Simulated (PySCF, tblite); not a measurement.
# C3H10AsSi2 radical: geometry, infrared bands and EPR parameters

Aim: predict the infrared bands and EPR parameters of C3H10AsSi2 radical (`[CH2][C@@H]1C[As]([SiH3])[SiH2]1`).

The runs use tblite 0.8.0 and PySCF 2.14.0, with density-fitted response routines of our own; the level of theory stands in each step. All values are computed, except where a source is named. Atoms count from 0, in the outputs and in this text.

## 1. Starting geometry

16 atoms, charge 0, multiplicity 2; geometry from: force field or distance geometry start.

Bonds of the start (Å): C0–C1 1.53, C1–C2 1.54, C2–As3 1.98, As3–Si4 2.34, As3–Si5 2.29, Si5–C1 1.87, C0–H6 1.11, C0–H7 1.10, C1–H8 1.10, C2–H9 1.12, C2–H10 1.11, Si4–H11 1.47, Si4–H12 1.47, Si4–H13 1.48, Si5–H14 1.48, Si5–H15 1.48.

## 2. Geometry optimisation with GFN2-xTB

The job: settings as JSON, then the geometry in Å.

```
{"job": {"kind": "relax", "xc": "GFN2-xTB", "basis": "xTB"}, "charge": 0, "multiplicity": 2}
C     -1.579400    -1.015600     0.389100
C     -1.268100     0.412500    -0.062800
C     -0.384100     0.438600    -1.325800
As     1.292700     1.290600    -0.694200
Si     2.285600    -0.748400    -0.119400
Si    -0.091000     1.225400     1.133900
H     -2.144800    -0.994600     1.346700
H     -2.202900    -1.514300    -0.374500
H     -2.183100     1.008900    -0.172300
H     -0.864100     1.095600    -2.091000
H     -0.211500    -0.566100    -1.764600
H      1.275300    -1.699300     0.368500
H      3.287800    -0.519900     0.931200
H      2.941600    -1.312300    -1.320700
H     -0.548000     2.575600     1.529400
H      0.386600     0.332100     2.215100
```

Run with:

```sh
$ OMP_NUM_THREADS=1 python probes_run.py task.json out
```

One launch serves the whole session: the jobs run in the order shown.

Log:

```text
step      E/eV     max force
  0    -468.75107    2.867
  1    -468.95432    1.764
  2    -469.06662    0.834
  3    -469.11928    0.729
  4    -469.17365    0.523
  5    -469.19194    0.572
  6    -469.21043    0.497
  7    -469.23318    0.423
  8    -469.25605    0.490
  9    -469.27466    0.368
 10    -469.28749    0.285
 11    -469.29578    0.239
 12    -469.30249    0.242
 13    -469.30923    0.231
 14    -469.31573    0.205
 15    -469.32317    0.280
 16    -469.33255    0.315
 17    -469.34233    0.313
 18    -469.35037    0.285
 19    -469.35622    0.357
 20    -469.35890    0.508
 21    -469.36835    0.296
 22    -469.37996    0.377
 23    -469.39378    0.535
 24    -469.40567    0.476
 25    -469.41561    0.358
 26    -469.42617    0.269
 27    -469.43800    0.431
 28    -469.43461    0.780
 29    -469.45329    0.329
 30    -469.45934    0.245
 31    -469.47108    0.340
 32    -469.47677    0.227
 33    -469.48100    0.178
 34    -469.48372    0.165
 35    -469.48538    0.106
 36    -469.48698    0.095
 37    -469.48798    0.067
 38    -469.48881    0.092
 39    -469.48994    0.063
 40    -469.49070    0.046
 41    -469.49107    0.046
 42    -469.49127    0.042
 43    -469.49146    0.031
 44    -469.49163    0.026
 45    -469.49174    0.027
 46    -469.49184    0.026
 47    -469.49198    0.035
 48    -469.49215    0.044
 49    -469.49229    0.035
 50    -469.49240    0.023
 51    -469.49249    0.024
 52    -469.49264    0.030
 53    -469.49284    0.043
 54    -469.49302    0.034
 55    -469.49313    0.022
 56    -469.49322    0.022
 57    -469.49332    0.027
 58    -469.49344    0.030
 59    -469.49355    0.027
 60    -469.49363    0.025
 61    -469.49373    0.022
 62    -469.49383    0.031
 63    -469.49392    0.025
 64    -469.49397    0.019
 65    -469.49401    0.021
 66    -469.49407    0.031
 67    -469.49414    0.039
 68    -469.49423    0.030
 69    -469.49429    0.022
 70    -469.49433    0.021
 71    -469.49436    0.021
 72    -469.49439    0.022
 73    -469.49442    0.013
 74    -469.49444    0.013
 75    -469.49446    0.015
 76    -469.49449    0.023
 77    -469.49451    0.022
 78    -469.49454    0.015
 79    -469.49455    0.010
 80    -469.49457    0.014
 81    -469.49458    0.016
 82    -469.49460    0.016
 83    -469.49462    0.013
 84    -469.49464    0.014
 85    -469.49466    0.017
 86    -469.49468    0.014
 87    -469.49470    0.008
```

Hardware: 1 thread of Intel Xeon at 2.50GHz, shared host.

Relaxation path: (not every step is listed)

```tsv
step	energy from step 0 (eV)	largest force (eV/Å)
0	0.0000	2.8674
1	-0.2032	1.7637
2	-0.3155	0.8338
3	-0.3682	0.7295
4	-0.4226	0.5228
5	-0.4409	0.5719
6	-0.4594	0.4970
7	-0.4821	0.4228
8	-0.5050	0.4902
15	-0.5721	0.2804
22	-0.6289	0.3771
29	-0.7022	0.3295
36	-0.7359	0.0951
43	-0.7404	0.0314
50	-0.7413	0.0226
57	-0.7422	0.0272
64	-0.7429	0.0193
71	-0.7433	0.0212
78	-0.7435	0.0146
82	-0.7435	0.0157
83	-0.7435	0.0130
84	-0.7436	0.0140
85	-0.7436	0.0166
86	-0.7436	0.0142
87	-0.7436	0.0083
```

Close pairs (by a distance rule), those that changed most:

```tsv
bond	before (Å)	after (Å)	change (Å)
C1–Si5	1.865	2.008	+0.143
C0–C1	1.530	1.432	-0.098
C0–H6	1.112	1.074	-0.038
As3–Si5	2.294	2.329	+0.035
C0–H7	1.105	1.075	-0.030
C2–As3	1.984	2.013	+0.029
C2–H9	1.117	1.095	-0.022
C2–H10	1.110	1.093	-0.017
```

The end geometry stands in the next job.

## 3. Vibrational analysis with GFN2-xTB

The job: settings as JSON, then the geometry in Å.

```
{"job": {"kind": "ir", "xc": "GFN2-xTB", "basis": "xTB"}, "charge": 0, "multiplicity": 2}
C     -1.824538    -0.831944     0.333123
C     -1.364489     0.454626    -0.093988
C     -0.459997     0.461347    -1.338997
As     1.288925     1.205326    -0.675161
Si     2.342262    -0.821620    -0.218270
Si    -0.078374     1.281707     1.208159
H     -2.632076    -0.913724     1.036983
H     -1.236003    -1.712515     0.148195
H     -2.195049     1.159123    -0.187092
H     -0.884291     1.090617    -2.128413
H     -0.353314    -0.541156    -1.761460
H      1.461252    -1.882660     0.287952
H      3.410722    -0.633452     0.771435
H      2.959052    -1.339269    -1.449779
H     -0.527196     2.606594     1.666217
H      0.085515     0.425942     2.389687
```

Log:

```text
mode    cm-1     km/mol
  1      25.2      1.32
  2      54.0      0.20
  3      95.7      0.16
  4     138.4      0.83
  5     224.3      0.63
  6     275.7      0.47
  7     334.2      4.43
  8     350.3      3.00
  9     364.0      3.86
 10     394.1     30.56
 11     406.5      3.03
 12     446.1      5.86
 13     454.1     23.58
 14     470.5     18.85
 15     499.6     93.24
 16     548.1     33.23
 17     574.6    243.55
 18     633.3     13.95
 19     746.8     42.48
 20     772.0    621.17
 21     790.5    120.59
 22     797.2    337.14
 23     814.6    155.83
 24     893.4      5.42
 25     978.4      5.30
 26    1054.4     10.51
 27    1121.4      7.06
 28    1187.7      2.84
 29    1217.6      4.03
 30    1313.3      3.62
 31    1430.8      2.52
 32    1464.8      0.66
 33    2161.7    474.34
 34    2180.7    187.54
 35    2195.1     66.35
 36    2200.5    317.55
 37    2205.7    488.60
 38    2900.7      6.46
 39    2919.1     89.30
 40    2939.3     29.44
 41    3106.3     21.26
 42    3142.2     57.56
```

Hardware: 1 thread of Intel Xeon at 2.50GHz, shared host.

Which atoms move in the most intense modes:

```tsv
cm⁻¹	km/mol	atoms
575	243.6	H15 47 %, H14 33 %, Si5 11 %
772	621.2	H15 23 %, H14 20 %, H12 18 %, H11 17 %
797	337.1	H15 24 %, H14 23 %, H11 19 %, H12 16 %
815	155.8	H11 50 %, H13 36 %
2162	474.3	H14 89 %
2181	187.5	H13 86 %
2200	317.6	H12 60 %, H11 20 %, H15 17 %
2206	488.6	H15 47 %, H12 34 %, H11 15 %
```

## 4. g tensor and hyperfine couplings: B3LYP/def2-TZVP-core+pcH-1

Same as in step 3 but for these lines:

```diff
@@ -1,2 +1,2 @@
-{"job": {"kind": "ir", "xc": "GFN2-xTB", "basis": "xTB"}, "charge": 0, "multiplicity": 2}
+{"job": {"kind": "epr", "basis": "pcH-1"}, "charge": 0, "multiplicity": 2}
 C     -1.824538    -0.831944     0.333123
```

Method: UKS B3LYP, def2-TZVP-core on As, pcH-1 on C H Si, non-relativistic, mean-field spin-orbit, GIAO.

Log:

```text
UKS, coarse grid
  cycle   1  E = -2935.14596493  |g| = 1.37e+00
  cycle   2  E = -2935.09420378  |g| = 7.08e-01
  cycle   3  E = -2935.14212745  |g| = 4.40e-01
  cycle   4  E = -2935.22017391  |g| = 9.26e-02
  cycle   5  E = -2935.22474532  |g| = 2.03e-02
  cycle   6  E = -2935.22492156  |g| = 8.75e-03
  cycle   7  E = -2935.22497103  |g| = 1.64e-03
  cycle   8  E = -2935.22497489  |g| = 8.95e-04
UKS, final grid
  cycle   1  E = -2935.22496892  |g| = 1.07e-03
  cycle   2  E = -2935.22496841  |g| = 1.43e-03
  cycle   3  E = -2935.22496970  |g| = 1.51e-04
  cycle   4  E = -2935.22496971  |g| = 4.46e-05
  cycle   5  E = -2935.22496972  |g| = 3.23e-05
  cycle   6  E = -2935.22496972  |g| = 7.31e-06
E = -2935.22496972 Eh   <S^2> = 0.7549 (exact 0.7500)
g shifts (ppm)      1          2          3
  rmc          -148       -148       -148
  gc             34         12          2
  oz_so        -555         56       2492
  total        -669        -80       2346
hyperfine (MHz)  atom isotope    a_iso     a_fc   dipolar eigenvalues
    0   13C      85.54      85.69    -73.03    -72.07    145.10
    1   13C     -35.55     -35.55     -3.49      0.01      3.48
    2   13C      39.10      39.16     -2.16     -0.34      2.50
    3  75As       0.38       0.60     -9.78     -2.01     11.79
    4  29Si      -2.76      -2.75     -0.42      0.12      0.30
    5  29Si    -205.03    -205.28    -35.27     17.09     18.18
    6    1H     -54.61     -54.61    -34.79     -0.25     35.04
    7    1H     -53.68     -53.69    -35.05      0.27     34.78
    8    1H      76.80      76.80     -4.37     -3.99      8.36
    9    1H       0.63       0.64     -2.03     -1.72      3.76
   10    1H      -2.90      -2.89     -4.21     -1.80      6.02
   11    1H       1.33       1.33     -1.64     -1.38      3.02
   12    1H      -0.38      -0.38     -0.55     -0.50      1.05
   13    1H       4.89       4.89     -0.53     -0.49      1.02
   14    1H      18.29      18.28     -2.76     -1.08      3.84
   15    1H      -4.66      -4.67     -3.89     -1.55      5.44
```

Wall time 7.7 min (1 thread of Intel Xeon at 2.50GHz, shared host); peak memory 1.4 GiB.

Principal g values 2.00165, 2.00224, 2.00467; g(iso) = 2.00285, against 2.00232 for a free electron.

Hyperfine couplings; where a row names several nuclei, a(iso) is their mean (it holds for fast rotation or exchange) and the dipolar term the largest among them:

```tsv
nuclei	isotope	a(iso) (MHz)	a(iso) (G, at g = 2.0023)	largest dipolar term (MHz)
Si5	29Si	-205.0	-73.2	-35.3
C0	13C	85.5	30.5	145.1
H8	1H	76.8	27.4	8.4
H6, H7	1H	-54.1	-19.3	-35.0
C2	13C	39.1	14.0	2.5
C1	13C	-35.6	-12.7	-3.5
H14	1H	18.3	6.5	3.8
H15	1H	-4.7	-1.7	5.4
H10	1H	-2.9	-1.0	6.0
Si4	29Si	-2.8	-1.0	-0.4
H11, H12, H13	1H	1.9	0.7	3.0
H9	1H	0.6	0.2	3.8
As3	75As	0.4	0.1	11.8
```

Mulliken spin populations:

C0 0.97; C1 -0.09; C2 0.02; As3 0.01; Si4 0.00; Si5 0.12; H6 -0.04; H7 -0.04; H8 0.03; H9 0.00; H10 0.00; H11 0.00; H12 0.00; H13 0.00; H14 0.01; H15 0.00

In first order the couplings over 0.8 MHz of 1H give 192 distinct lines over 77.4 G, if the averaged nuclei exchange fast.

Orbitals, density, ELF and potential are computed afterwards from the orbital file.

ELF in a plane through or near 5 of the atoms.

Ten even steps from ' ' (0.00) to '@' (1.00):
```
                                                        
                                                        
                                                        
                              ..--++**==..              
          ....          ....::--##@@@@##--              
        --####::      ..::--::::##@@@@##--              
      --%%@@@@##..    --**--::##::++**::                
      --%%@@@@%%==----==##++::##::==--                  
      ..==%%@@**--**##++**##--::**%%==....              
        ..::--  ..==%%**--::..**%%####@@@@**            
      ::**%%@@::..--##==::::--##::--%%@@@@##..          
    ..%%@@@@@@@@**--::..::++++##%%++**##%%--            
    ::%%@@@@@@@@**..    **@@%%++==::::::..              
      ++@@@@@@@@--    --@@@@@@##..                      
        --**##--      --@@@@@@++                        
                        **%%**::                        
                                                        
                                                        
                                                        
                                                        
```
The map spans 12.0 Å across and 10.2 Å up, centred on the molecule. Atoms in the plane (x, y in Å): C1 (1.4, -0.2), Si5 (0.6, 1.6), H8 (2.4, -0.2), H10 (-0.1, -1.8), H13 (-3.4, -1.0).

log10 of the density (e/Å³) in the same plane.

Values, 10 rows by 14 columns:
```
-4.0 -4.0 -4.0 -4.0 -4.0 -4.0 -4.0 -4.0 -3.8 -4.0 -4.0 -4.0 -4.0 -4.0
-4.0 -4.0 -4.0 -4.0 -4.0 -3.7 -3.1 -2.6 -2.4 -2.5 -3.1 -4.0 -4.0 -4.0
-4.0 -3.8 -2.9 -2.6 -2.7 -2.5 -1.7 -1.1 -0.8 -1.1 -2.1 -3.5 -4.0 -4.0
-4.0 -3.0 -1.9 -1.1 -1.4 -1.5 -0.8  0.3  0.2 -0.8 -2.0 -3.4 -4.0 -4.0
-4.0 -2.7 -1.5 -0.6 -0.5 -0.5 -0.5 -0.4 -0.2 -0.7 -1.5 -2.9 -4.0 -4.0
-3.8 -2.6 -1.3 -0.3 -0.1 -0.5 -0.7 -0.4  0.4  0.3 -0.5 -2.3 -3.9 -4.0
-3.9 -2.5 -1.2 -0.2 -0.9 -1.5 -0.6  0.0 -0.4 -0.9 -1.6 -2.9 -4.0 -4.0
-4.0 -3.4 -2.5 -2.1 -2.4 -2.4 -1.2 -0.9 -1.7 -2.4 -3.0 -4.0 -4.0 -4.0
-4.0 -4.0 -3.9 -3.7 -3.8 -3.6 -2.9 -2.7 -3.1 -3.8 -4.0 -4.0 -4.0 -4.0
-4.0 -4.0 -4.0 -4.0 -4.0 -4.0 -4.0 -4.0 -4.0 -4.0 -4.0 -4.0 -4.0 -4.0
```
The map spans 12.0 Å across and 10.2 Å up, centred on the molecule. Atoms in the plane (x, y in Å): C1 (1.4, -0.2), Si5 (0.6, 1.6), H8 (2.4, -0.2), H10 (-0.1, -1.8), H13 (-3.4, -1.0).

On the surface of density 0.002 e/bohr³ the electrostatic potential runs from -0.58 V near C0 to 1.13 V near Si5.

The spin density lies nearest to C0 56 %; H6, H7 about 9 % each; Si5 9 %.

## 5. Outcome

| quantity | value |
| --- | --- |
| strongest single infrared mode (GFN2-xTB) | 772 cm⁻¹, 621 km/mol |
| zero-point energy (GFN2-xTB) | 66.9 kcal/mol |
| g(iso) (B3LYP) | 2.00285 |
| ⟨S²⟩ | 0.755 (exact 0.75) |
| largest a(iso) (averaged by class) | 29Si on Si5, -205.0 MHz |
| surface potential, least and greatest | -0.58 V and 1.13 V |

What this shows: The optimisation took 87 steps and gained 0.744 eV; among the close pairs (by a distance rule), C1–Si5 changed most, from 1.865 to 2.008 Å. All 42 modes are real, so the xTB geometry is a minimum. The strongest single mode, at 772 cm⁻¹, has its largest shares on H15, H14, H12 and H11 (the list is cut at 4 atoms). GFN2-xTB is a fitted tight-binding method: band positions and strengths are rough. Its intensities can rank the bands wrongly. Most of the unpaired spin sits on C0 (0.97 e). The isotropic g lies 0.5 ppt above the free-electron value. The hyperfine terms hold no scalar relativity, which the heavier nuclei need.
